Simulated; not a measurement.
# TaN: further runs on a relaxed guess

The task, for TaN: see whether it has a gap, which orbitals make up the states near it and how charge is shared, tighten the relaxation, test it by its phonons and get its elastic tensor.

Method: DFT PBE, scalar-relativistic, plane waves, PAW.

1 further run of the same task is left out (it didn't finish).

**1. The system as given**

Symmetry: P-6m2, No. 187, hexagonal system. The conventional cell has a = 2.950 Å, b = 2.950 Å, c = 2.898 Å, α = 90.00°, β = 90.00°, γ = 120.00°. Ta (site symmetry -6m2) has 6 N at 2.24 Å as nearest neighbours. N (site symmetry -6m2) has 6 Ta at 2.24 Å as nearest neighbours.

Structure file:

```
CELL_PARAMETERS angstrom
2.95020 0.00000 0.00000
-1.47510 2.55495 0.00000
0.00000 0.00000 2.89779
ATOMIC_POSITIONS crystal
Ta 0.33333 0.66667 0.50000
N 0.00000 0.00000 0.00000
```

It is the end of an earlier relaxation with the same method, from a distorted copy of a database structure. At a tolerance of 0.05 Å it has space group P-6m2 (No. 187); it has 10.92 Å³/atom, an uncorrected energy of -1.13 eV/atom over the elements.

**2. Bands, states and charges**

input.yaml reads:

```yaml
crystal:
  lattice:
    - [2.950204523, 0.0, 0.0]
    - [-1.4751022615, 2.5549520633, 0.0]
    - [0.0, 0.0, 2.897788303]
  atoms:
    - { symbol: Ta, position: [0.3333333333, 0.6666666667, 0.5] }
    - { symbol: "N", position: [0.0, 0.0, 0.0] }
basis:
  ecutwfc: 420
kpoints:
  mp_grid: { grid: [21, 21, 20] }
  band_path:
    path:
      - [[0.0, 0.0, 0.0], [0.5, 0.0, 0.0], [0.33333333, 0.33333333, 0.0], [0.0, 0.0, 0.0], [0.0, 0.0, 0.5], [0.5, 0.0, 0.5], [0.33333333, 0.33333333, 0.5], [0.0, 0.0, 0.5]]
      - [[0.5, 0.0, 0.5], [0.5, 0.0, 0.0]]
      - [[0.33333333, 0.33333333, 0.5], [0.33333333, 0.33333333, 0.0]]
    npoints: 14
hamiltonian:
  xc: pbe
scf:
  occupations: { method: gaussian, width: 0.1 }
  n_extra_bands: 6
output:
  forces: true
  stress: true
  eigenvalues: true
  populations: true
  dos: { projected: true, de: 0.02, nscf_kmesh: { grid: [32, 32, 30] } }
  bader: true
  write_density: true
  write_potential: true
  elf: true
  volumetric_format: npy
```

Launch:

```bash
$ dft run input.yaml --threads 1 --pin off --max-ram 2048MiB --backend cpu --events-out ev --progress --plain --runs-dir out
```

The program printed:

```text
Warning: RAYON_NUM_THREADS=1 ignored (pool sized by the plan → 1); use --threads N
scf.n_extra_bands = 6 over 9 filled bands (N_el = 18.0): the run solves 15 bands
Engine: dft, x86_64-unknown-linux-gnu
Pseudopotentials: kind: paw
Pseudopotential: Ta, paw, valence charge 13, recommended cutoff 420 eV (normal), Ta.paw
Pseudopotential: N, paw, valence charge 5, recommended cutoff 420 eV (normal), N.paw
Functional definition: PBE
  parameter kappa = 0.804
  parameter beta = 0.06672455060314922
  exchange = pbe_x(kappa = kappa, mu = beta*pi^2/3)
  correlation = pbe_c(beta = beta)
Crystal: 2 atoms, lattice volume = 21.842 Å³
Basis set: ecut = 420 eV, 405 PW (Γ), exchange–correlation on 40×40×40 points (8 copies of the dense FFT grid, shifted against one another)
Bands: 15, of which v1, the nominal top of the filled ones, is band 9 counted from 1 (8 counted from 0)
Symmetry: 12 space group operations
Space group: P-6m2 (ITA 187), of the structure as read, at distance tolerance 2.8e-5 Å
k-points: 528 of 8820 (time reversal used)
Non-local potential: Ta, projectors of the file, l = 0: 3, l = 1: 2, l = 2: 2, l = 3: 1
Non-local potential: N, projectors of the file, l = 0: 2, l = 1: 2, l = 2: 1
PAW form: soft (Blöchl's): semilocal exchange-correlation on the pseudo side does not see the compensation charge
PAW one-centre angular grid: Ta, 590 points (default); XC on 64 Gauss nodes
PAW one-centre angular grid: N, 110 points (default); XC on 64 Gauss nodes
Initial density: superposition of atomic densities (neutral atoms: chi_scale 0, normalization atom), corrected by the library's trained network
Initial wavefunctions: pseudopotential atomic-orbital guess
Functional: x = pbe(κ = 0.804, μ = 0.2195149727645171), c = pbe(β = 0.06672455060314922)
SCF iter   1: F=—  HF=-10318.528533 eV  |F-HF|=—  |Δ(HF+E_count)|=         —  Δρ=7.83e-3  dr2=5.75e-3  ethr=1.77e-3  ⟨swp⟩=5.5  Hψ=42822  notcnv=0
preconditioner: auto → none  [metal: Δε(μ)=0.049 eV  Ē_g=13.040 eV  σ=0.100 eV  W_gap=0.26  n_scr=8 (ndim 8)  ℏωp=25.1 eV  f_vac=0.000  D(μ)=0.07/eV (n_scr^D=0)  sad-step TF]
SCF iter   2: F=—  HF=-10318.529033 eV  |F-HF|=—  |Δ(HF+E_count)|=   5.00e-4  Δρ=4.73e-3  dr2=2.63e-3  ethr=3.20e-5  ⟨swp⟩=1.0  Hψ=12157  notcnv=0
SCF iter   3: F=—  HF=-10318.529426 eV  |F-HF|=—  |Δ(HF+E_count)|=   3.93e-4  Δρ=6.09e-4  dr2=5.56e-5  ethr=1.46e-5  ⟨swp⟩=2.1  Hψ=9957  notcnv=0
SCF iter   4: F=—  HF=-10318.529431 eV  |F-HF|=—  |Δ(HF+E_count)|=   4.92e-6  Δρ=1.37e-4  dr2=2.94e-6  ethr=3.09e-7  ⟨swp⟩=2.4  Hψ=9529  notcnv=0
iter 5 did not close the SCF: its close was put off for the readings that it lacked (scf_convergence_deferred on its scf_iter line)
SCF iter   5: F=-10318.529429 eV  HF=-10318.529429 eV  |F-HF|=3.23e-8  |Δ(HF+E_count)|=   1.19e-6  Δρ=2.03e-5  dr2=5.21e-8  ethr=1.63e-8  ⟨swp⟩=2.0  Hψ=11134  notcnv=0
SCF iter   6: F=-10318.529429 eV  HF=-10318.529429 eV  |F-HF|=4.57e-10  |Δ(HF+E_count)|=   5.21e-9  Δρ=2.74e-6  dr2=5.00e-10  ethr=2.90e-10  ⟨swp⟩=9.1  Hψ=48281  notcnv=0
SCF 1 converged in 6 iterations: F = -10318.529429 eV  dr2 = 5.00e-10
NSCF: frozen V_eff on 129 k-points
NSCF: frozen V_eff on 1632 k-points
SCF converged after 6 iterations
Free energy (F): -10318.529429 eV
Harris-Foulkes:  -10318.529429 eV  (|F-HF|=4.57e-10)
Internal energy: -10318.529113 eV  (E = F + TS)
E sigma→0 (E₀):  -10318.529271 eV
Entropy (-TS):   -0.000317 eV (-0.158 meV/atom)
Fermi energy:    19.936487 eV
--- Per-component energies (eV) ---
  E_band       = -57.087261
  E_kinetic    = 498.771856
  E_local      = -611.983499  (includes V_loc(G=0)·N_el)
  E_nonlocal   = 59.576297
  E_hartree    = 205.649131
  E_xc         = -279.823897
  E_vxc        = -282.203095  (∫ρ·V_xc dr)
  E_paw        = -8524.118059  (= ΣΔE_a)
  E_vpaw       = -132.547338  (= ΣTr[D̂ρ^β])
  E_aug_tail   = 0.000210  (compensation charges beyond the density's cutoff)
  E_ewald      = -1666.601152
  E_smearing   = -0.000317  (= −TS)
  E_closure    = 0.000000  (closes the sum)
  Σ components = -10318.529429   (vs F -10318.529429, Δ=0.00e0)
--- Forces (eV/Å), atoms counted from 1 ---
  atom   1  Ta     0.00000000     0.00000000     0.00000000
  atom   2  N      0.00000000     0.00000000     0.00000000
  max |Σ_I F_I| component: 1.11e-16 eV/Å
--- Stress (GPa, compression-positive) ---
       -0.005664       0.000000       0.000000
        0.000000      -0.005664       0.000000
        0.000000       0.000000      -0.000955
  P = ⅓ Tr σ = -0.0041 GPa (-0.041 kbar)
--- Band table (eV; the first three rows and the last of 528) ---
  k-point 0: bands = ["-48.5373", "-14.8865", "-14.6295", "-14.6295", "2.2861", "15.4412", "15.4412", "15.8015", "17.0186", "22.0517", "23.4556", "23.4556", "23.8843", "23.8843", "32.7947"]
  k-point 1: bands = ["-48.5362", "-14.9096", "-14.6276", "-14.6276", "2.3366", "15.4617", "15.4617", "15.5713", "17.2118", "22.1478", "23.0209", "23.0209", "24.2304", "24.2304", "32.9012"]
  k-point 2: bands = ["-48.5328", "-14.9762", "-14.6223", "-14.6223", "2.4845", "15.0558", "15.5214", "15.5214", "17.6388", "22.3989", "22.3989", "22.4162", "24.5838", "24.5838", "33.2057"]
  k-point 527: bands = ["-48.4112", "-15.4830", "-15.2188", "-15.1547", "4.2874", "11.8488", "13.4398", "16.0483", "19.5634", "24.2951", "24.8950", "26.5309", "27.3740", "29.1150", "31.4035"]
--- Löwdin populations: 2 sites ---
  site symbol       q [e]
     0     Ta     12.2219
     1      N      5.6894
  spilling = 0.004927 (of n_electrons = 18.000000)
--- Bader charges: 2 sites ---
  site symbol  charge [e]  shift [e]
     0     Ta      1.5991     0.0021
     1      N     -1.5991     0.0021
  estimated error of the sums over rays = 4.2e-4 e
```

Run time: 38 s. Hardware: 1 thread of Intel Xeon 6975P-C (Granite Rapids), shared host; peak memory 0.7 GiB.

By site:

```tsv
atom	Löwdin electrons	Bader charge (e)	Bader volume (Å³)
Ta1	12.22	+1.60	11.9
N2	5.69	-1.60	10.0
```

From bands.tsv, the levels nearest the Fermi level at the path's corners, in eV from the Fermi level:

| point | band 6 | band 7 | band 8 | band 9 | band 10 | band 11 | band 12 | band 13 |
| --- | --- | --- | --- | --- | --- | --- | --- | --- |
| Γ | -4.50 | -4.50 | -4.13 | -2.92 | 2.12 | 3.52 | 3.52 | 3.95 |
| M | -8.20 | -5.13 | -3.41 | -3.15 | 2.98 | 3.96 | 5.14 | 5.22 |
| K | -7.47 | -5.66 | -5.09 | 0.13 | 1.07 | 1.56 | 2.45 | 7.43 |
| Γ | -4.50 | -4.50 | -4.13 | -2.92 | 2.12 | 3.52 | 3.52 | 3.95 |
| A | -9.25 | -3.69 | -3.69 | -0.07 | -0.07 | 2.35 | 3.31 | 3.31 |
| L | -7.24 | -6.13 | -5.60 | -0.38 | 4.07 | 5.28 | 5.94 | 6.97 |
| H | -8.09 | -6.50 | -3.89 | -0.37 | 4.36 | 4.96 | 6.59 | 7.44 |
| A | -9.25 | -3.69 | -3.69 | -0.07 | -0.07 | 2.35 | 3.31 | 3.31 |
| L | -7.24 | -6.13 | -5.60 | -0.38 | 4.07 | 5.28 | 5.94 | 6.97 |
| M | -8.20 | -5.13 | -3.41 | -3.15 | 2.98 | 3.96 | 5.14 | 5.22 |
| H | -8.09 | -6.50 | -3.89 | -0.37 | 4.36 | 4.96 | 6.59 | 7.44 |
| K | -7.47 | -5.66 | -5.09 | 0.13 | 1.07 | 1.56 | 2.45 | 7.43 |

States per cell in windows of 1 eV, from dos.tsv and pdos.tsv (zero at the Fermi level):

```
from  to  total  Ta 5d  N 2p
  -8  -7   1.41   0.47  0.78
  -7  -6   0.82   0.25  0.49
  -6  -5   1.40   0.41  0.91
  -5  -4   1.84   0.46  1.30
  -4  -3   0.42   0.13  0.28
  -3  -2   0.42   0.33  0.07
  -2  -1   1.05   0.86  0.10
  -1   0   0.47   0.38  0.06
   0   1   0.12   0.12  0.00
   1   2   0.76   0.62  0.10
   2   3   1.30   0.99  0.19
   3   4   1.62   1.17  0.21
   4   5   2.03   1.45  0.29
   5   6   1.44   1.00  0.31
```

Below -8 eV lie 10 or so more states.

Density in a lattice plane of the grid's cell (edges 2.95 and 2.90 Å, at 0.667 of the third edge), which holds Ta.

Ten even steps from ' ' (0.28 e/Å³) to '@' (4.48 e/Å³):
```
                                                
                                                
                                                
          ....::::::....                        
      ..::--====++====--::..                    
    ..::--++**######**++==::..                  
  ..::==++##%%@@@@@@%%##**==::..                
  ..--++##@@@@@@@@@@@@@@##++--..                
  ::==**%%@@@@%%##%%@@@@%%**==::                
  ::==##%%@@@@%%##%%@@@@%%##==::                
  ::==**%%@@@@%%##%%@@@@%%**==::                
  ..--++##@@@@@@@@@@@@@@##++--..                
  ..::==++##%%@@@@@@%%##**==::..                
    ..::--++**######**++==::..                  
      ..::--====++====--::..                    
          ....::::::....                        
                                                
                                                
                                                
                                                
```
Columns run along the first of these edges and rows up along the second, over one cell in 24 and 20 even steps from the bottom left corner. Atoms in the plane (fractional): Ta at (0.33, 0.50).

ELF in the same plane.

Ten even steps from ' ' (0.02) to '@' (0.75):
```
##**++----::::------::::----++**##%%%%%%%%%%%%%%
**++--::::::::::--::::::::::--++**##%%%%%%%%%%##
++--::::::::----==----::::::::--++**##########**
--::....::==++**##**++==::....::--==++******++==
::..::--++##%%@@@@@@%%##++--::..::--====++====--
..::--++##%%@@@@@@@@@@%%##++--::..::--======--::
::--++##%%@@@@%%%%%%@@@@%%##++--::::::------::::
::++##@@@@%%**++==++**%%@@@@##++::::::------::::
--**%%@@%%##==::..::==##%%@@%%**----::------::::
--**%%@@%%##--..  ..--**%%@@%%**----::------::--
--**%%@@%%##==::..::==##%%@@%%**----::------::::
::++##@@@@%%**++==++**%%@@@@##++::::::------::::
::--++##%%@@@@%%%%%%@@@@%%##++--::::::------::::
..::--++##%%@@@@@@@@@@%%##++--::..::--======--::
::..::--++##%%@@@@@@%%##++--::..::--====++====--
--::....::==++**##**++==::....::--==++******++==
++--::::::::----==----::::::::--++**##########**
**++--::::::::::--::::::::::--++**##%%%%%%%%%%##
##**++----::::------::::----++**##%%%%%%%%%%%%%%
##**++==------------------==++**##%%%%@@@@@@%%%%
```
Columns run along the first of these edges and rows up along the second, over one cell in 24 and 20 even steps from the bottom left corner. Atoms in the plane (fractional): Ta at (0.33, 0.50).

Both are smooth fields of the valence electrons: close to the nuclei they are not physical.

Maxima of ELF outside the ion cores: 0.84 in the shell around N, 0.7 Å from N; 0.81 between the atoms, 1.7 Å from Ta.

**3. A further run, with the input changed**

input.yaml reads:

```yaml
crystal:
  lattice:
    - [2.950204523, 0.0, 0.0]
    - [-1.4751022615, 2.5549520633, 0.0]
    - [0.0, 0.0, 2.897788303]
  atoms:
    - { symbol: Ta, position: [0.3333333333, 0.6666666667, 0.5] }
    - { symbol: "N", position: [0.0, 0.0, 0.0] }
basis:
  ecutwfc: 420
kpoints:
  mp_grid: { grid: [21, 21, 20] }
hamiltonian:
  xc: pbe
scf:
  occupations: { method: gaussian, width: 0.1 }
  max_iter: 80
output:
  forces: true
  eigenvalues: true
  stress: true
total_charge: 0.5
```

Launch:

```bash
$ dft run input.yaml --threads 1 --pin off --max-ram 2048MiB --backend cpu --events-out ev --progress --plain --runs-dir out
```

The program printed (excerpt; [...] marks lines left out):

```text
Warning: RAYON_NUM_THREADS=1 ignored (pool sized by the plan → 1); use --threads N
[...]
[... 4 set-up lines as earlier in the session ...]
[...]
Crystal: 2 atoms, lattice volume = 21.842 Å³
[...]
  atom   1  Ta     0.00000000     0.00000000     0.00000000
  atom   2  N      0.00000000     0.00000000     0.00000000
[...]
--- Stress (GPa, compression-positive) ---
       25.044294       0.000000       0.000000
        0.000000      25.044294       0.000000
        0.000000       0.000000       8.713772
  P = ⅓ Tr σ = 19.6008 GPa (196.008 kbar)
--- Band table (eV; the first three rows and the last of 528) ---
  k-point 0: bands = ["-48.8049", "-14.9611", "-14.9144", "-14.9144", "2.5749", "15.6037", "15.6037", "15.8983", "17.2318", "22.2784", "23.4720", "23.4720", "23.8892"]
[...]
```

It took 6.5 s on 1 thread of Intel Xeon 6975P-C (Granite Rapids), shared host; peak memory 0.59 GiB.

**4. A look at that input**

The run converged and reported no error. It gives a pressure of 20 GPa, far from the sound run.

Look at the input: total_charge is 0.5. With this charge the calculation describes a differently charged system.

The way back: delete total_charge (the default then holds).

```tsv
run	ending	energy change	pressure (GPa)	gap (eV)	force (eV/Å)	cycles	time
step 2	converged	-	0.0	0.00	0.00	6	38 s
altered	converged	not comparable	19.6	0.00	0.00	6	6.5 s
```

After a change of charge the difference of the totals has no physical meaning; the pressure goes from 0.0 to 19.6 GPa. A charged periodic cell is neutralised by a uniform background, so its energy and pressure also depend on the cell's size.

**5. A stricter relaxation, on the response runs' mesh and smearing**

input.yaml reads:

```yaml
crystal:
  lattice:
    - [2.950204523, 0.0, 0.0]
    - [-1.4751022615, 2.5549520633, 0.0]
    - [0.0, 0.0, 2.897788303]
  atoms:
    - { symbol: Ta, position: [0.3333333333, 0.6666666667, 0.5] }
    - { symbol: "N", position: [0.0, 0.0, 0.0] }
basis:
  ecutwfc: 420
kpoints:
  mp_grid: { grid: [21, 21, 20] }
hamiltonian:
  xc: pbe
scf:
  occupations: { method: fermi_dirac, width: 0.15 }
output:
  forces: true
  stress: true
  eigenvalues: true
relax:
  adjacent_minimum: "off"
  f_tol: 0.001
  max_steps: 60
  cell: { stress_tol: 0.01 }
```

Launch:

```bash
$ dft run input.yaml --threads 1 --pin off --max-ram 2048MiB --backend cpu --events-out ev --progress --plain --runs-dir out
```

The program printed (excerpt; [...] marks lines left out):

```text
Warning: RAYON_NUM_THREADS=1 ignored (pool sized by the plan → 1); use --threads N
[...]
[... 4 set-up lines as earlier in the session ...]
[...]
Crystal: 2 atoms, lattice volume = 21.842 Å³
[...]
--- Relaxed structure (3 steps of the walk, 2 accepted, 1 SCFs on fresh bases) ---
  F+E_penalty+E_count = -10318.53267112 eV   max|allowed force component| = 8.327e-17 eV/Å   (the final SCF, on the basis selected at the relaxed cell)
  cell:  # Å, volume = 21.8431 Å³
    - [2.9504577408945054, 0.0, 0.0]
    - [-1.4752288704472527, 2.5551713564070866, 0.0]
    - [0.0, 0.0, 2.8973744593168838]
  atoms:
    - { symbol: Ta, position: [0.3333333333333333, 0.6666666666666666, 0.49999999999999994] }
    - { symbol: N, position: [-1.5407439555097887e-33, -2.7755575615628914e-17, 0.0] }
```

Wall time 34 s (1 thread of Intel Xeon 6975P-C (Granite Rapids), shared host); peak memory 0.64 GiB.

Step by step:

| step | E - E(step 1) (eV/cell) | largest force component (eV/Å) | pressure (GPa) | volume (Å³) |
| --- | --- | --- | --- | --- |
| 1 | 0.0000 | 0.0000 | 0.00 | 21.84 |
| 2 | 0.0000 | 0.0000 | -0.04 | 21.85 |
| 3 | 0.0000 | 0.0000 | 0.00 | 21.84 |
| 4 | 0.0000 | 0.0000 | 0.00 | 21.84 |

Step 1 is the start. Step 4 repeats the geometry before it on a plane-wave basis chosen anew for that cell, so its energy need not be comparable with the rows above. Step 2 was tried and not accepted.

|  | before | after | change |
| --- | --- | --- | --- |
| a (Å) | 2.950 | 2.950 | 0.0 % |
| b (Å) | 2.950 | 2.950 | 0.0 % |
| c (Å) | 2.898 | 2.897 | 0.0 % |
| volume (Å³/atom) | 10.92 | 10.92 | 0.0 % |
| shortest distance (Å) | 2.236 | 2.236 | 0.0 % |
| space group (0.01 Å) | P-6m2 | P-6m2 | same |

Forces and stress were held to the start's 12 operations: a distortion of lower symmetry was not tested.

(Continued in part 2 of 3.)
